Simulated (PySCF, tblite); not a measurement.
**C4H6Br2O2Si: geometry, infrared bands and NMR shifts**

Aim: predict the infrared bands and NMR shifts of C4H6Br2O2Si (`CC(=O)/C(Br)=C\O[SiH2]Br`).

The runs use tblite 0.8.0 and PySCF 2.14.0, with density-fitted response routines of our own; the level of theory stands in each step. All values are computed, except where a source is named. Atoms are numbered from 0 throughout.

### Step 1. The molecule as given

15 atoms, charge 0, multiplicity 1; geometry from: force field or distance geometry start.

Bonds of the start (Å): C0–C1 1.46, C1–O2 1.25, C1–C3 1.46, C3–Br4 1.90, C3–C5 1.32, C5–O6 1.40, O6–Si7 1.75, Si7–Br8 2.25, C0–H9 1.12, C0–H10 1.11, C0–H11 1.12, C5–H12 1.08, Si7–H13 1.47, Si7–H14 1.48.

### Step 2. Optimising the geometry with GFN2-xTB

What the job is given:

```
{"job": {"kind": "relax", "xc": "GFN2-xTB", "basis": "xTB"}, "charge": 0, "multiplicity": 1}
C     -1.832200     0.770300     0.226600
C     -1.821800    -0.685500     0.135500
O     -2.868500    -1.322300     0.382300
C     -0.641800    -1.478900    -0.200000
Br    -0.810100    -3.375800    -0.240200
C      0.537800    -0.957300    -0.463800
O      0.715500     0.433000    -0.435900
Si     2.230200     1.119200     0.102300
Br     3.956600     0.169400    -0.991800
H     -1.524200     1.164500    -0.770700
H     -1.054800     1.070800     0.957000
H     -2.806700     1.190000     0.571700
H      1.407600    -1.558800    -0.701000
H      2.182300     2.562300    -0.155700
H      2.325500     0.907200     1.562000
```

The run is started by

```sh
> OMP_NUM_THREADS=1 python probes_run.py task.json out
```

This one command runs all jobs of the session in turn.

The log of the run:

```text
step      E/eV     max force
  0    -808.19668    4.452
  1    -808.42256    4.703
  2    -808.61317    1.159
  3    -808.68524    0.630
  4    -808.72384    0.711
  5    -808.74112    0.410
  6    -808.75126    0.365
  7    -808.76303    0.304
  8    -808.77320    0.282
  9    -808.78142    0.230
 10    -808.78675    0.217
 11    -808.79061    0.174
 12    -808.79446    0.193
 13    -808.79807    0.150
 14    -808.80103    0.119
 15    -808.80384    0.162
 16    -808.80659    0.162
 17    -808.80862    0.107
 18    -808.80977    0.101
 19    -808.81061    0.091
 20    -808.81171    0.132
 21    -808.81321    0.138
 22    -808.81482    0.124
 23    -808.81622    0.118
 24    -808.81754    0.092
 25    -808.81910    0.145
 26    -808.82086    0.138
 27    -808.82222    0.082
 28    -808.82295    0.067
 29    -808.82348    0.063
 30    -808.82415    0.081
 31    -808.82497    0.089
 32    -808.82571    0.062
 33    -808.82617    0.056
 34    -808.82645    0.038
 35    -808.82669    0.039
 36    -808.82700    0.052
 37    -808.82740    0.067
 38    -808.82790    0.070
 39    -808.82845    0.075
 40    -808.82894    0.064
 41    -808.82933    0.043
 42    -808.82963    0.045
 43    -808.82989    0.048
 44    -808.83013    0.038
 45    -808.83033    0.043
 46    -808.83055    0.041
 47    -808.83080    0.051
 48    -808.83106    0.056
 49    -808.83125    0.041
 50    -808.83138    0.023
 51    -808.83149    0.029
 52    -808.83162    0.031
 53    -808.83179    0.032
 54    -808.83195    0.027
 55    -808.83206    0.023
 56    -808.83213    0.020
 57    -808.83221    0.023
 58    -808.83232    0.028
 59    -808.83244    0.031
 60    -808.83256    0.028
 61    -808.83268    0.032
 62    -808.83284    0.038
 63    -808.83308    0.049
 64    -808.83338    0.047
 65    -808.83366    0.031
 66    -808.83384    0.030
 67    -808.83395    0.028
 68    -808.83405    0.029
 69    -808.83417    0.029
 70    -808.83433    0.034
 71    -808.83454    0.032
 72    -808.83475    0.037
 73    -808.83497    0.036
 74    -808.83511    0.023
 75    -808.83518    0.024
 76    -808.83524    0.020
 77    -808.83530    0.017
 78    -808.83535    0.015
 79    -808.83538    0.014
 80    -808.83540    0.014
 81    -808.83543    0.014
 82    -808.83546    0.018
 83    -808.83550    0.016
 84    -808.83552    0.012
 85    -808.83554    0.009
```

Relaxation path: (not every step is listed)

```tsv
step	energy from step 0 (eV)	largest force (eV/Å)
0	0.0000	4.4517
1	-0.2259	4.7033
2	-0.4165	1.1586
3	-0.4886	0.6296
4	-0.5272	0.7105
5	-0.5444	0.4100
6	-0.5546	0.3650
7	-0.5663	0.3039
8	-0.5765	0.2818
15	-0.6072	0.1624
22	-0.6181	0.1239
29	-0.6268	0.0633
36	-0.6303	0.0525
43	-0.6332	0.0485
50	-0.6347	0.0232
57	-0.6355	0.0232
64	-0.6367	0.0470
71	-0.6379	0.0321
78	-0.6387	0.0153
80	-0.6387	0.0136
81	-0.6387	0.0136
82	-0.6388	0.0184
83	-0.6388	0.0164
84	-0.6388	0.0122
85	-0.6389	0.0095
```

Distances of close pairs at the start and the end, largest changes first:

```tsv
bond	before (Å)	after (Å)	change (Å)
O6–Si7	1.748	1.631	-0.117
C5–O6	1.402	1.333	-0.069
Si7–Br8	2.254	2.202	-0.052
C0–C1	1.459	1.505	+0.047
C1–O2	1.250	1.206	-0.044
C0–H11	1.116	1.087	-0.029
C0–H9	1.116	1.088	-0.028
Si7–H14	1.478	1.451	-0.027
```

The end geometry stands in the next job.

### Step 3. Vibrational analysis with GFN2-xTB

What the job is given:

```
{"job": {"kind": "ir", "xc": "GFN2-xTB", "basis": "xTB"}, "charge": 0, "multiplicity": 1}
C     -1.861021     0.763149     0.272072
C     -1.925785    -0.733193     0.120643
O     -2.943875    -1.363965     0.257992
C     -0.657151    -1.417661    -0.216446
Br    -0.870502    -3.276766    -0.531554
C      0.585444    -0.924306    -0.308110
O      0.900558     0.356497    -0.113719
Si     2.304244     1.154664     0.113736
Br     3.893669     0.116350    -1.000943
H     -1.440002     1.216197    -0.622671
H     -1.226033     1.023640     1.116780
H     -2.864818     1.144694     0.441364
H      1.409517    -1.584031    -0.566177
H      2.017530     2.430065    -0.500625
H      2.673810     1.102656     1.515744
```

The log of the run:

```text
mode    cm-1     km/mol
  1      17.4      9.01
  2      33.6      5.50
  3      43.9      0.92
  4      74.7      2.44
  5     112.2      1.07
  6     170.3      7.69
  7     185.0      0.56
  8     243.0      7.78
  9     281.6      5.82
 10     299.7      2.05
 11     305.8      9.74
 12     330.4      7.47
 13     440.0     13.52
 14     514.8     90.90
 15     543.8     19.95
 16     595.0      6.90
 17     601.4     32.36
 18     698.3     32.47
 19     725.6    426.19
 20     758.1    177.36
 21     792.4    320.70
 22     854.2      1.25
 23     909.8    124.26
 24     994.6     17.23
 25    1002.4     54.29
 26    1145.1    287.04
 27    1254.9    334.76
 28    1348.6     11.98
 29    1367.9     19.48
 30    1448.1     18.02
 31    1453.7     13.21
 32    1619.1    303.17
 33    1739.6    209.81
 34    2367.5    187.03
 35    2432.0    171.30
 36    3003.7     31.15
 37    3021.6      7.09
 38    3032.8      5.25
 39    3052.2      8.56
```

Which atoms move in the most intense modes:

```tsv
cm⁻¹	km/mol	atoms
726	426.2	H14 50 %, H13 34 %
758	177.4	H13 44 %, H14 43 %
792	320.7	Si7 27 %, O6 23 %, C5 13 %, H13 10 %
1145	287.0	C1 42 %, H11 15 %, O6 14 %, C0 11 %
1255	334.8	O6 37 %, C5 23 %, C1 14 %, H12 13 %
1619	303.2	C5 50 %, C3 44 %
1740	209.8	C1 58 %, O2 38 %
2368	187.0	H14 96 %
```

### Step 4. Nuclear shieldings: PBE0/pcSseg-1

Same as in step 3 but for these lines:

```diff
@@ -1,2 +1,2 @@
-{"job": {"kind": "ir", "xc": "GFN2-xTB", "basis": "xTB"}, "charge": 0, "multiplicity": 1}
+{"job": {"kind": "nmr", "xc": "PBE0", "basis": "pcSseg-1"}, "charge": 0, "multiplicity": 1}
 C     -1.861021     0.763149     0.272072
```

Level: GIAO PBE0/pcSseg-1 NMR shielding, non-relativistic, gas phase.

The log of the run:

```text
coarse grid: 66992 points
cycle   1  E = -5742.4803998256  dE = -9.372e-01  |g| = 1.357e+00  |ddm| = 4.075e+00
cycle   2  E = -5741.9206381682  dE =  5.598e-01  |g| = 1.983e+00  |ddm| = 4.028e+00
cycle   3  E = -5742.6231758306  dE = -7.025e-01  |g| = 5.692e-01  |ddm| = 3.640e+00
cycle   4  E = -5742.6785710876  dE = -5.540e-02  |g| = 1.651e-01  |ddm| = 6.007e-01
cycle   5  E = -5742.6825203815  dE = -3.949e-03  |g| = 6.743e-02  |ddm| = 1.945e-01
cycle   6  E = -5742.6833041916  dE = -7.838e-04  |g| = 1.799e-02  |ddm| = 6.968e-02
cycle   7  E = -5742.6833700755  dE = -6.588e-05  |g| = 6.712e-03  |ddm| = 2.269e-02
cycle   8  E = -5742.6833797626  dE = -9.687e-06  |g| = 2.079e-03  |ddm| = 7.093e-03
final grid: 137560 points
cycle   9  E = -5742.6833725819  dE =  2.349e-06  |g| = 3.848e-03  |ddm| = 7.342e-03
cycle  10  E = -5742.6833622455  dE =  1.034e-05  |g| = 7.816e-03  |ddm| = 1.203e-02
cycle  11  E = -5742.6833759515  dE = -1.371e-05  |g| = 6.004e-04  |ddm| = 8.381e-03
cycle  12  E = -5742.6833760238  dE = -7.229e-08  |g| = 8.611e-05  |ddm| = 5.404e-04
cycle  13  E = -5742.6833760254  dE = -1.610e-09  |g| = 1.873e-05  |ddm| = 8.586e-05
cycle  14  E = -5742.6833760255  dE = -6.912e-11  |g| = 9.819e-06  |ddm| = 2.428e-05
converged SCF energy = -5742.6833760255

GIAO shielding tensors (ppm)
atom      isotropic    diamagn.    paramagn.     s11        s22        s33       span
  0 C      153.147     252.619     -99.472    137.492    138.955    182.994     45.503
  1 C       -2.907     245.370    -248.277    -96.703    -13.838    101.821    198.524
  2 O     -342.553     392.105    -734.658   -941.640   -388.181    302.162   1243.803
  3 C       52.632     256.109    -203.477    -19.067     86.012     90.951    110.017
  4 Br    2165.757    3119.974    -954.218   1723.557   1834.169   2939.545   1215.988
  5 C       35.322     248.434    -213.112    -61.573     61.026    106.512    168.085
  6 O      184.149     404.299    -220.151     84.012    170.917    297.517    213.505
  7 Si     359.564     878.205    -518.641    333.420    360.091    385.181     51.762
  8 Br    2647.215    3124.865    -477.649   2354.577   2766.387   2820.682    466.105
  9 H       29.145      31.411      -2.266     25.342     30.430     31.662      6.320
 10 H       29.221      31.580      -2.359     25.151     30.490     32.022      6.870
 11 H       29.266      28.443       0.823     24.986     27.703     35.108     10.122
 12 H       23.896      29.632      -5.736     16.286     21.151     34.250     17.964
 13 H       25.943      28.291      -2.348     20.843     24.872     32.115     11.272
 14 H       25.724      27.758      -2.034     20.930     24.444     31.797     10.867
```

Wall time 2.3 min (1 thread of Arm Neoverse N1, shared host); peak memory 1.1 GiB.

Shifts follow as δ = σ(reference) − σ, with reference shieldings (ppm) from runs at the same level and on the same kind of geometry: 1H TMS 31.72, 13C TMS 186.9, 29Si TMS 349.2, 17O H2O 336.1, 79Br HBr 2622. The references are single molecules in the gas phase, so shifts against H2O, NH3, PH3, H3PO4 or CFCl3 are not on the usual liquid scales and can be off by tens of ppm. Atoms listed in one row are averaged.

```tsv
atoms	environment	σ (ppm)	δ (ppm)	δ scaled to CDCl3
C1	ketone carbonyl carbon	-2.9	189.8	183.4
C5	alkene carbon bearing oxygen	35.3	151.6	146.1
C3	β carbon of an enol-ether or enamine type C=C	52.6	134.3	114.3
C0	methyl carbon α to a carbonyl	153.1	33.8	31.1
H12	hydrogen on an alkene carbon bearing oxygen	23.90	7.82	7.48
H13, H14	hydrogen on a silicon bonded to Br, O	25.83	5.88	–
H9, H10, H11	hydrogen on a methyl carbon α to a carbonyl	29.21	2.51	2.47
O2	ketone oxygen	-342.6	678.6	–
O6	oxygen bonded to C, Si	184.1	151.9	–
Br4	bromine bonded to C	2166	456	–
Br8	bromine bonded to Si	2647	-25	–
Si7	silicon bonded to Br, O, 2 H	359.6	-10.4	–
```

The scaled column applies a straight-line fit of computed shieldings to shifts measured in CDCl3, with any fitted terms for Cl, Br or S neighbours (root-mean-square error 0.16 ppm for H, 1.9 ppm for C).

The run also stored atomic charges by several schemes (e):

```tsv
atoms	Mulliken	IAO	Hirshfeld	ESP fit
C0	-0.24	-0.47	-0.13	-0.72
C1	0.30	0.37	0.14	0.94
O2	-0.34	-0.40	-0.23	-0.53
C3	-0.41	-0.18	-0.04	-0.59
Br4	-0.04	0.03	-0.02	0.02
C5	0.36	0.08	0.04	0.26
O6	-0.59	-0.57	-0.16	-0.18
Si7	0.89	0.96	0.42	0.25
Br8	-0.35	-0.25	-0.08	-0.11
```

Mayer bond orders: C0–C1 1.04, C1–O2 2.03, C1–C3 0.89, C3–Br4 1.14, C3–C5 1.71, C5–O6 1.00, O6–Si7 0.90, Si7–Br8 0.97.

Orbitals, density, ELF and potential are computed afterwards from the orbital file.

Frontier orbitals at PBE0/pcSseg-1, with the share of their density that lies nearest to each atom:

```tsv
orbital	energy (eV)	lies on
HOMO	-7.13	Br4 44 %; C3, C5 about 18 % each; O6 10 %
LUMO	-1.67	C1, C5 about 23 % each; O2 19 %; C3 13 %
```

ELF in a plane through or near 10 of the atoms.

Ten even steps from ' ' (0.00) to '@' (1.00):
```
                                                        
                                                        
                                                        
                                                        
                                    ..::                
            --##%%##..            ::@@@@@@--            
            ##@@@@@@--      ..--==++@@@@@@%%            
            **@@@@%%::  ..  ::**++--@@@@%%..            
            ::..==..::++##++  ====::**::    ..          
    ::======++  ##++%%++**%%    ==@@##--==##**::        
  ..++##%%####%%==--####%%**----##**--%%++####--        
  ..**%%##::::##++..  --::++%%----%%--**%%%%**::        
  ..++##%%====%%**  ==@@@@--##::::**    ==**--          
    ::++##%%%%##++  %%@@@@##..++%%****==..              
      ..--++++++..  **@@##  ::**::++::%%##--            
          ....              ##%%::**::%%##++            
                          ::##%%%%******==::            
                            ==++++==::..                
                              ....                      
                                                        
```
The map spans 12.9 Å across and 11.2 Å up, centred on the molecule. Atoms in the plane (x, y in Å): C0 (1.6, 1.2), C1 (2.1, -0.2), O2 (3.2, -0.5), C3 (1.0, -1.2), Br4 (1.7, -3.0), C5 (-0.3, -1.1), O6 (-1.0, 0.1), Si7 (-2.5, 0.5), H11 (2.5, 1.9), H12 (-1.0, -2.0).

On the surface of density 0.002 e/bohr³ the electrostatic potential runs from -1.82 V near O2 to 2.07 V near H13.

### Step 5. Outcome

```
                                                              quantity                          value
                             strongest single infrared mode (GFN2-xTB)           726 cm⁻¹, 426 km/mol
                                          zero-point energy (GFN2-xTB)                  56.9 kcal/mol
                                13C shifts against TMS (PBE0/pcSseg-1)  189.8, 151.6, 134.3, 33.8 ppm
1H shifts against TMS (PBE0/pcSseg-1, means over atoms taken as alike)           7.82, 5.88, 2.51 ppm
                                17O shifts against H2O (PBE0/pcSseg-1)               678.6, 151.9 ppm
                               79Br shifts against HBr (PBE0/pcSseg-1)                   456, -25 ppm
                               29Si shifts against TMS (PBE0/pcSseg-1)                      -10.4 ppm
                                 surface potential, least and greatest             -1.82 V and 2.07 V
```

Over 85 steps the energy fell by 0.639 eV; of the close pairs, O6–Si7 changed most, 1.748 to 1.631 Å. All 39 modes are real, so the xTB geometry is a minimum. The strongest single mode, at 726 cm⁻¹, moves mainly H14 and H13. Unscaled tight-binding wavenumbers are off by several per cent, some by more. Its intensities can rank the bands wrongly. C3 stands next to heavy halogen, whose spin-orbit shielding this run leaves out, so the computed shift lies too far downfield, most of all for carbon beside Br or I. The most deshielded carbon is C1 (ketone carbonyl carbon), at 189.8 ppm: the double bond to the heteroatom, with no lone-pair donor beside it, deshields it most. H12 (hydrogen on an alkene carbon bearing oxygen) lies farthest downfield among hydrogen, at 7.82 ppm; attached to an sp2 carbon and in the plane of the double bond. At PBE0/pcSseg-1, counted by nearest atom on the grid, the HOMO lies on Br4 44 %; C3, C5 about 18 % each, the LUMO on C1, C5 about 23 % each; O2 19 %. Spin-orbit coupling is left out, which matters for shieldings and couplings at and beside the heavy atoms.
